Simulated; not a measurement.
# C3H4F2 (SMILES C/C(F)=C/F): revPBE/def2-SVP

Aim: the electronic atomisation energy of C3H4F2 at revPBE/def2-SVP, from 4 runs. 

The calculation is run with an electronic-structure code.

56 further runs of the same task are left out: 56 set aside as unsound or not needed.

### Step 1. The structure to begin with

C3H4F2 has 9 atoms, charge 0, and is taken as a singlet. SMILES: `C/C(F)=C/F`. The coordinates come from a PBE0-D4/def2-TZVP relaxation.

Bond lengths: C1–C2 1.478 Å, C2–F3 1.339 Å, C2–C4 1.324 Å, C4–F5 1.333 Å, C1–H6 1.093 Å, C1–H7 1.093 Å, C1–H8 1.090 Å, C4–H9 1.081 Å. Some angles: C1–C2–F3 114.4°, C1–C2–C4 126.0°, F3–C2–C4 119.7°, C2–C4–F5 122.3°, C2–C1–H6 110.5°, C2–C1–H7 110.5°, C2–C1–H8 110.6°, C2–C4–H9 123.1°, F5–C4–H9 114.6°, H6–C1–H7 107.8°.

### Step 2. A single-point energy at revPBE/def2-SVP

molecule.yaml

```yaml
crystal:
  periodic: [false, false, false]
  atoms:
    - {symbol: C, position_ang: [0.766000, -0.538500, 0.678800]}
    - {symbol: C, position_ang: [0.118800, 0.302000, -0.350000]}
    - {symbol: F, position_ang: [0.973700, 0.962100, -1.142100]}
    - {symbol: C, position_ang: [-1.184900, 0.440400, -0.533100]}
    - {symbol: F, position_ang: [-1.690600, 1.221500, -1.488200]}
    - {symbol: H, position_ang: [1.405700, -1.291600, 0.210700]}
    - {symbol: H, position_ang: [1.392600, 0.072900, 1.333800]}
    - {symbol: H, position_ang: [0.016700, -1.045800, 1.286400]}
    - {symbol: H, position_ang: [-1.924000, -0.065400, 0.072700]}
basis:
  gaussian: {orbitals: def2-SVP}
magnetization: {spin_polarized: false}
hamiltonian: {xc: {name: revPBE}}
accuracy: high
output: {orbitals: {seedname: orbitals}}
```

Launch:

```console
$ dft run molecule.yaml --threads 1 --pin off --max-ram 3480MiB --events-out events.jsonl --progress --plain --runs-dir runs
```

The program printed:

```text
Warning: RAYON_NUM_THREADS=1 ignored (pool sized by the plan → 1); use --threads N
Functional definition: revPBE
  name "revPBE"
  parameter kappa = 1.245
  parameter beta = 0.06672455060314922
  exchange = pbe_x(kappa = kappa, mu = beta*pi^2/3)
  correlation = pbe_c(beta = beta)
2116 factors; integrals over basis functions are off by at most 5.6e-9 eV
mean field evaluation 1: about -8593.8284 eV, gradient 4.9e1 eV
mean field evaluation 2: about -8590.5932 eV, gradient 5.8e1 eV
mean field evaluation 4: about -8599.6820 eV, gradient 4.8e0 eV
mean field evaluation 8: about -8599.7172 eV, gradient 6.7e-1 eV
mean field evaluation 16: about -8599.7182 eV, gradient 7.4e-6 eV
mean field -8599.71817503 eV, -316.0338138342 hartree, gradient 8.4e-8 eV, S^2 0.000000; 0 other end points of the search recorded, 0 dependent functions left out
reference -8599.71817834 eV, -316.0338139555 hartree; 20, 20 occupied and 70, 70 virtual orbitals, 2116 factors
Total energy: -8599.71817834 eV, -316.0338139555 hartree
```

Wall time 2.7 s (1 thread of AMD EPYC 9R45 (Zen 5), shared host); peak memory 0.25 GiB.

### Step 3. The C atom at the same level

molecule.yaml

```yaml
crystal:
  periodic: [false, false, false]
  atoms:
    - {symbol: C, position_ang: [0.000000, 0.000000, 0.000000]}
basis:
  gaussian:
    orbitals: def2-SVP
accuracy: high
hamiltonian:
  xc: {name: revPBE}
magnetization:
  spin_polarized: true
  initial_magnetization: 2
```

Run the same way, it converges to -37.80104 Eh (log not shown).

### Step 4. The F atom

molecule.yaml

```yaml
crystal:
  periodic: [false, false, false]
  atoms:
    - {symbol: F, position_ang: [0.000000, 0.000000, 0.000000]}
basis:
  gaussian: {orbitals: def2-SVP}
magnetization: {spin_polarized: true, initial_magnetization: 1}
hamiltonian: {xc: {name: revPBE}}
accuracy: high
```

Run the same way, it converges to -99.60573 Eh (log not shown).

### Step 5. The H atom, same level

molecule.yaml

```yaml
crystal:
  periodic: [false, false, false]
  atoms:
    - {symbol: H, position_ang: [0.000000, 0.000000, 0.000000]}
basis:
  gaussian: {orbitals: def2-SVP}
total_charge: 0
magnetization: {spin_polarized: true, initial_magnetization: 1}
hamiltonian: {xc: {name: revPBE}}
accuracy: high
```

Run the same way, it converges to -0.50319 Eh (log not shown).

### Step 6. Summary of results

At revPBE/def2-SVP:

| quantity | value |
| --- | --- |
| molecule: total energy | -316.03381 Eh |
| molecule: HOMO energy | -5.55 eV |
| molecule: LUMO energy | -0.04 eV |
| molecule: HOMO–LUMO gap | 5.51 eV |
| C atom: total energy | -37.80104 Eh |
| C atom: ⟨S²⟩ | 2.002 |
| F atom: total energy | -99.60573 Eh |
| F atom: ⟨S²⟩ | 0.751 |
| H atom: total energy | -0.50319 Eh |
| H atom: ⟨S²⟩ | 0.750 |
| electronic atomisation energy | 38.272 eV |

In words: Taking the molecule apart into free atoms costs 38.27 eV (883 kcal/mol), before zero-point energy and without spin-orbit coupling.
